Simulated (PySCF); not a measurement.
# CH₇ClSi₂: core binding energies at several levels of theory, part 4 of 4

PySCF 2.14.0. Atoms count from 0. Earlier steps stand in the parts before.

### Step 10. Core-electron binding energies: SCAN, non-relativistic

The job: settings as JSON, then the geometry in Å.

```
{"job": {"kind": "xps", "x2c": false}, "charge": 0, "multiplicity": 1}
C     -3.004469    -0.388285    -0.295670
Si    -1.836770     1.073736    -0.294927
Si     0.389767     0.447094     0.076976
Cl    -1.875955     1.967285    -2.181959
H     -3.002465    -0.877107     0.691669
H     -2.698859    -1.126976    -1.051661
H     -4.031561    -0.063558    -0.521774
H     -2.285182     2.100386     0.693415
H      0.536678    -0.214808     1.411959
H      0.799769    -0.521979    -0.985803
H      1.286103     1.641000     0.023784
```

With the program's defaults for keys left out, this is: delta-SCF UKS SCAN, pcX-2 on the ionised atom, pcseg-1 elsewhere, non-relativistic.

The program printed:

```text
ground state, core basis on atom 0 (C), 134 functions
  cycle   1  E = -1081.49683169  |g| = 4.26e-01
  cycle   2  E = -1081.46079411  |g| = 5.51e-01
  cycle   3  E = -1081.54490552  |g| = 3.99e-02
  cycle   4  E = -1081.54533657  |g| = 1.80e-02
  cycle   5  E = -1081.54543927  |g| = 5.42e-03
  cycle   6  E = -1081.54545036  |g| = 2.13e-03
  cycle   7  E = -1081.54545246  |g| = 3.00e-04
  E(ground) = -1081.61414309 Eh
hole in C 1s of atom 0
  cycle   1  E = -1070.30172726  |g| = 1.50e+00
  cycle   2  E = -1069.69442916  |g| = 1.75e+00
  cycle   3  E = -1070.82450503  |g| = 3.21e-01
  cycle   4  E = -1070.86155833  |g| = 1.29e-01
  cycle   5  E = -1070.87150774  |g| = 4.22e-02
  cycle   6  E = -1070.87255014  |g| = 7.84e-03
  cycle   7  E = -1070.87259031  |g| = 3.45e-03
  cycle   8  E = -1070.87260088  |g| = 8.32e-04
  cycle   9  E = -1070.87260288  |g| = 3.86e-04
  E(ion) = -1070.93950184 Eh   <S^2> = 0.7672   hole on atom = 1.000   binding energy = 290.472 eV
ground state, core basis on atom 1 (Si), 145 functions
  cycle   1  E = -1081.58473760  |g| = 2.79e-02
  cycle   2  E = -1081.58468114  |g| = 2.36e-02
  cycle   3  E = -1081.58482137  |g| = 8.30e-03
  cycle   4  E = -1081.58484195  |g| = 1.71e-03
  cycle   5  E = -1081.58484376  |g| = 2.50e-04
  E(ground) = -1081.61308121 Eh
hole in Si 1s of atom 1
  cycle   1  E = -1012.79182293  |g| = 4.32e+00
  cycle   2  E = -1012.54629590  |g| = 2.30e+00
  cycle   3  E = -1013.15349248  |g| = 1.00e+00
  cycle   4  E = -1013.77843769  |g| = 3.55e-01
  cycle   5  E = -1013.85250622  |g| = 9.03e-02
  cycle   6  E = -1013.85673699  |g| = 4.49e-02
  cycle   7  E = -1013.85810497  |g| = 1.07e-02
  cycle   8  E = -1013.85816435  |g| = 3.84e-03
  cycle   9  E = -1013.85817349  |g| = 1.21e-03
  cycle  10  E = -1013.85817475  |g| = 3.49e-04
  E(ion) = -1013.89114386 Eh   <S^2> = 0.7526   hole on atom = 1.000   binding energy = 1842.808 eV
hole in Si 2p of atom 1
  cycle   1  E = -1077.28293216  |g| = 1.23e+00
  cycle   2  E = -1076.87518325  |g| = 1.32e+00
  cycle   3  E = -1077.52426890  |g| = 3.74e-01
  cycle   4  E = -1077.61187500  |g| = 1.10e-01
  cycle   5  E = -1077.61840888  |g| = 4.04e-02
  cycle   6  E = -1077.61963886  |g| = 8.86e-03
  cycle   7  E = -1077.61967466  |g| = 4.56e-03
  cycle   8  E = -1077.61968615  |g| = 8.69e-04
  cycle   9  E = -1077.61968614  |g| = 3.36e-04
  E(ion) = -1077.65745910 Eh   <S^2> = 0.7519   hole on atom = 1.002   binding energy = 107.638 eV
  2p3/2 = 107.361 eV   2p1/2 = 107.983 eV
ground state, core basis on atom 2 (Si), 145 functions
  cycle   1  E = -1081.57955071  |g| = 2.59e-02
  cycle   2  E = -1081.57956557  |g| = 1.42e-02
  cycle   3  E = -1081.57961374  |g| = 7.78e-03
  cycle   4  E = -1081.57963403  |g| = 1.11e-03
  cycle   5  E = -1081.57963439  |g| = 2.98e-04
  E(ground) = -1081.60744911 Eh
hole in Si 1s of atom 2
  cycle   1  E = -1012.82001751  |g| = 4.32e+00
  cycle   2  E = -1012.97002659  |g| = 2.08e+00
  cycle   3  E = -1013.57706470  |g| = 6.70e-01
  cycle   4  E = -1013.83712563  |g| = 2.53e-01
  cycle   5  E = -1013.87659082  |g| = 7.49e-02
  cycle   6  E = -1013.87956754  |g| = 2.61e-02
  cycle   7  E = -1013.87997316  |g| = 5.96e-03
  cycle   8  E = -1013.87999088  |g| = 2.79e-03
  cycle   9  E = -1013.87999684  |g| = 8.08e-04
  cycle  10  E = -1013.87999551  |g| = 2.01e-04
  E(ion) = -1013.91465373 Eh   <S^2> = 0.7526   hole on atom = 1.000   binding energy = 1842.015 eV
hole in Si 2p of atom 2
  cycle   1  E = -1077.30931904  |g| = 1.22e+00
  cycle   2  E = -1077.20059961  |g| = 1.05e+00
  cycle   3  E = -1077.60338503  |g| = 2.22e-01
  cycle   4  E = -1077.63393261  |g| = 9.10e-02
  cycle   5  E = -1077.63859396  |g| = 2.93e-02
  cycle   6  E = -1077.63915890  |g| = 6.03e-03
  cycle   7  E = -1077.63917995  |g| = 2.46e-03
  cycle   8  E = -1077.63918311  |g| = 7.34e-04
  cycle   9  E = -1077.63918313  |g| = 3.45e-04
  E(ion) = -1077.67875251 Eh   <S^2> = 0.7529   hole on atom = 1.002   binding energy = 106.905 eV
  2p3/2 = 106.704 eV   2p1/2 = 107.320 eV
ground state, core basis on atom 3 (Cl), 145 functions
  cycle   1  E = -1081.56971056  |g| = 4.34e-02
  cycle   2  E = -1081.56966222  |g| = 3.60e-02
  cycle   3  E = -1081.56994110  |g| = 1.04e-02
  cycle   4  E = -1081.56996807  |g| = 3.27e-03
  cycle   5  E = -1081.56997253  |g| = 6.34e-04
  cycle   6  E = -1081.56997019  |g| = 1.70e-04
  E(ground) = -1081.62055890 Eh
hole in Cl 1s of atom 3
  cycle   1  E = -976.75967015  |g| = 5.42e+00
  cycle   2  E = -977.30670125  |g| = 2.10e+00
  cycle   3  E = -977.79364937  |g| = 6.44e-01
  cycle   4  E = -977.96937511  |g| = 2.00e-01
  cycle   5  E = -977.99068230  |g| = 7.46e-02
  cycle   6  E = -977.99340034  |g| = 2.50e-02
  cycle   7  E = -977.99369287  |g| = 7.68e-03
  cycle   8  E = -977.99374037  |g| = 1.50e-03
  cycle   9  E = -977.99374142  |g| = 3.26e-04
  E(ion) = -978.05404388 Eh   <S^2> = 0.7521   hole on atom = 1.000   binding energy = 2818.188 eV
hole in Cl 2p of atom 3
  cycle   1  E = -1073.51552577  |g| = 1.70e+00
  cycle   2  E = -1073.56629464  |g| = 1.21e+00
  cycle   3  E = -1073.95388191  |g| = 1.98e-01
  cycle   4  E = -1073.97341439  |g| = 1.03e-01
  cycle   5  E = -1073.97989086  |g| = 3.25e-02
  cycle   6  E = -1073.98041312  |g| = 9.20e-03
  cycle   7  E = -1073.98046978  |g| = 2.21e-03
  cycle   8  E = -1073.98047248  |g| = 6.59e-04
  cycle   9  E = -1073.98047335  |g| = 1.60e-04
  E(ion) = -1074.04156136 Eh   <S^2> = 0.7517   hole on atom = 1.001   binding energy = 206.235 eV
  2p3/2 = 205.650 eV   2p1/2 = 207.276 eV
```

Run time: 18 s. Hardware: 1 thread of Intel Xeon 6975P-C, shared host; peak memory 0.55 GiB.

The holes in one table. −ε is the ground-state orbital energy:

```tsv
hole	stands for	environment	ΔSCF (eV; 2p as the shell's mean)	−ε (eV)	⟨S²⟩
C1s on C0	C0	methyl carbon bonded to Si	290.47	273.6	0.767
Si1s on Si1	Si1	silicon bonded to C, Cl, Si, H	1842.81	1790.1	0.753
Si2p on Si1	Si1	silicon bonded to C, Cl, Si, H	107.57	97.1	0.752
Si1s on Si2	Si2	silicon bonded to Si, 3 H	1842.01	1789.2	0.753
Si2p on Si2	Si2	silicon bonded to Si, 3 H	106.91	96.3	0.753
Cl1s on Cl3	Cl3	chlorine bonded to Si	2818.19	2753.4	0.752
Cl2p on Cl3	Cl3	chlorine bonded to Si	206.19	193.1	0.752
```

With the spin-orbit splitting: Si1 2p3/2 107.36, 2p1/2 107.98 eV; Si2 2p3/2 106.70, 2p1/2 107.32 eV; Cl3 2p3/2 205.65, 2p1/2 207.28 eV. The table gives each 2p level as the mean over the whole 2p shell (two parts 2p3/2, one part 2p1/2), which differs a little from the single hole in the log.

### Step 11. Results

This closing draws on all 4 parts.

```
                                           quantity                        value
                                        point group                           C1
               rotational constants (main isotopes)         3.76, 2.17, 1.52 GHz
                  Si1s binding energies, SCAN/pcX-2  Si1 1847.15, Si2 1846.36 eV
                  Si2p binding energies, SCAN/pcX-2    Si1 107.52, Si2 106.86 eV
                   C1s binding energies, SCAN/pcX-2                 C0 290.58 eV
                  Cl1s binding energies, SCAN/pcX-2               Cl3 2828.23 eV
                  Cl2p binding energies, SCAN/pcX-2                Cl3 206.20 eV
                 Si1s binding energies, B3LYP/pcX-2  Si1 1845.73, Si2 1844.98 eV
                 Si2p binding energies, B3LYP/pcX-2    Si1 107.44, Si2 106.85 eV
                  C1s binding energies, B3LYP/pcX-2                 C0 290.63 eV
                 Cl1s binding energies, B3LYP/pcX-2               Cl3 2825.78 eV
                 Cl2p binding energies, B3LYP/pcX-2                Cl3 205.76 eV
                  Si1s binding energies, PBE0/pcX-2  Si1 1844.96, Si2 1844.16 eV
                  Si2p binding energies, PBE0/pcX-2    Si1 107.16, Si2 106.54 eV
                   C1s binding energies, PBE0/pcX-2                 C0 290.11 eV
                  Cl1s binding energies, PBE0/pcX-2               Cl3 2825.17 eV
                  Cl2p binding energies, PBE0/pcX-2                Cl3 205.58 eV
                   Si1s binding energies, PBE/pcX-2  Si1 1843.76, Si2 1843.01 eV
                   Si2p binding energies, PBE/pcX-2    Si1 106.78, Si2 106.21 eV
                    C1s binding energies, PBE/pcX-2                 C0 289.73 eV
                   Cl1s binding energies, PBE/pcX-2               Cl3 2823.70 eV
                   Cl2p binding energies, PBE/pcX-2                Cl3 205.13 eV
                    Si1s binding energies, HF/pcX-2  Si1 1848.05, Si2 1847.25 eV
                    Si2p binding energies, HF/pcX-2    Si1 107.00, Si2 106.33 eV
                     C1s binding energies, HF/pcX-2                 C0 290.42 eV
                    Cl1s binding energies, HF/pcX-2               Cl3 2829.22 eV
                    Cl2p binding energies, HF/pcX-2                Cl3 205.67 eV
                  Si1s binding energies, SCAN/pcX-1  Si1 1847.23, Si2 1846.38 eV
                  Si2p binding energies, SCAN/pcX-1    Si1 107.70, Si2 106.98 eV
                   C1s binding energies, SCAN/pcX-1                 C0 290.58 eV
                  Cl1s binding energies, SCAN/pcX-1               Cl3 2828.25 eV
                  Cl2p binding energies, SCAN/pcX-1                Cl3 206.30 eV
              Si1s binding energies, SCAN/def2-TZVP  Si1 1850.97, Si2 1850.22 eV
              Si2p binding energies, SCAN/def2-TZVP    Si1 107.73, Si2 107.13 eV
               C1s binding energies, SCAN/def2-TZVP                 C0 291.00 eV
              Cl1s binding energies, SCAN/def2-TZVP               Cl3 2832.39 eV
              Cl2p binding energies, SCAN/def2-TZVP                Cl3 206.76 eV
Si1s binding energies, SCAN/pcX-2, non-relativistic  Si1 1842.81, Si2 1842.01 eV
Si2p binding energies, SCAN/pcX-2, non-relativistic    Si1 107.57, Si2 106.91 eV
 C1s binding energies, SCAN/pcX-2, non-relativistic                 C0 290.47 eV
Cl1s binding energies, SCAN/pcX-2, non-relativistic               Cl3 2818.19 eV
Cl2p binding energies, SCAN/pcX-2, non-relativistic                Cl3 206.19 eV
```

**Reading.** Single values in the summary come from the first sound run of each kind (SCAN/pcX-2), which need not be the best level. The start of the PBE0/def2-SVP relaxation was shaken at random by about 0.01 Å, so part of the energy gained, and of the first lengths quoted, undoes that. The optimisation took 8 steps and gained 0.150 eV; among the close pairs (by a distance rule), Si1–Cl3 changed most, from 2.043 to 2.088 Å. At B3LYP/pcX-2: Si1 (silicon bonded to C, Cl, Si, H) binds its Si2p electron 0.59 eV more tightly than Si2 (silicon bonded to Si, 3 H). At PBE0/pcX-2: Si1 (silicon bonded to C, Cl, Si, H) binds its Si2p electron 0.62 eV more tightly than Si2 (silicon bonded to Si, 3 H). At HF/pcX-2: The Si1s levels kept as sound span 0.80 eV, from Si2 (silicon bonded to Si, 3 H) up to Si1 (silicon bonded to C, Cl, Si, H). At SCAN/pcX-1: Si1 (silicon bonded to C, Cl, Si, H) binds its Si1s electron 0.84 eV more tightly than Si2 (silicon bonded to Si, 3 H). At SCAN/pcX-1: Si1 (silicon bonded to C, Cl, Si, H) binds its Si2p electron 0.72 eV more tightly than Si2 (silicon bonded to Si, 3 H). At SCAN/def2-TZVP: Si1 (silicon bonded to C, Cl, Si, H) binds its Si1s electron 0.75 eV more tightly than Si2 (silicon bonded to Si, 3 H). At SCAN/pcX-2, non-relativistic: Si1 (silicon bonded to C, Cl, Si, H) binds its Si2p electron 0.66 eV more tightly than Si2 (silicon bonded to Si, 3 H).
